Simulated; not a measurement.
# LiCI3: the cost of one run

Program: an electronic-structure code. Level of theory: DFT r2SCAN, scalar-relativistic, plane waves, PAW. These are calculated values, not measurements.

The COD cell was measured well above room temperature, so it is larger than a cold one.

3 further runs of the same task are left out: 1 that didn't finish, 2 set aside as unsound or not needed.

## (1) Starting point

Symmetry: Pm-3m, No. 221, cubic system. Conventional cell: a = 6.224 Å, b = 6.224 Å, c = 6.224 Å, α = 90.00°, β = 90.00°, γ = 90.00°. Around Cs (site symmetry m-3m) lie 12 I at 4.40 Å. Sn (site symmetry m-3m) is surrounded by 6 I at 3.11 Å. I (site symmetry 4/mmm) has 2 Sn at 3.11 Å and 4 Cs at 4.40 Å as nearest neighbours.

As a file:

```cif
data_structure
_symmetry_space_group_name_H-M 'Pm-3m'
_symmetry_Int_Tables_number 221
_cell_length_a 6.2244
_cell_length_b 6.2244
_cell_length_c 6.2244
_cell_angle_alpha 90.000
_cell_angle_beta 90.000
_cell_angle_gamma 90.000
_cell_volume 241.15
loop_
_atom_site_label
_atom_site_type_symbol
_atom_site_symmetry_multiplicity
_atom_site_Wyckoff_symbol
_atom_site_fract_x
_atom_site_fract_y
_atom_site_fract_z
_atom_site_occupancy
Cs1 Cs 1 a 0.00000 0.00000 0.00000 1
Sn1 Sn 1 b 0.50000 0.50000 0.50000 1
I1 I 3 c 0.00000 0.50000 0.50000 1
```

This cell was relaxed beforehand with the same method: volume 48.23 Å³/atom, gap on the mesh 0.46 eV.

## (2) Swap Cs → Li, Sn → C

LiCI3 starts from the relaxed positions of CsSnI3, with all lengths scaled by 0.842, a guess from tabulated radii.

## (3) Probe: one point at the start (LiCI3)

The input, input.yaml:

```yaml
crystal:
  lattice:
    - [5.2404935623, 0.0, 0.0]
    - [0.0, 5.2404935623, 0.0]
    - [0.0, 0.0, 5.2404935623]
  atoms:
    - { symbol: Li, position: [0.0, 0.0, 0.0] }
    - { symbol: C, position: [0.5, 0.5, 0.5] }
    - { symbol: I, position: [0.0, 0.5, 0.5] }
    - { symbol: I, position: [0.5, 0.0, 0.5] }
    - { symbol: I, position: [0.5, 0.5, 0.0] }
basis:
  ecutwfc: 500
kpoints:
  mp_grid: { grid: [4, 4, 4] }
hamiltonian:
  xc: r2scan
scf:
  occupations: { method: gaussian, width: 0.1 }
output:
  forces: true
  stress: true
  eigenvalues: true
```

Started as:

```bash
> dft run input.yaml --threads 1 --pin off --max-ram 2560MiB --backend cpu --events-out ev --progress --plain --runs-dir out
```

What time and memory should one allow on 1 thread of Intel Xeon Platinum 8259CL at 2.50GHz (Skylake/Cascade Lake), shared host?

About 8 s, with a peak of 0.7 GiB.
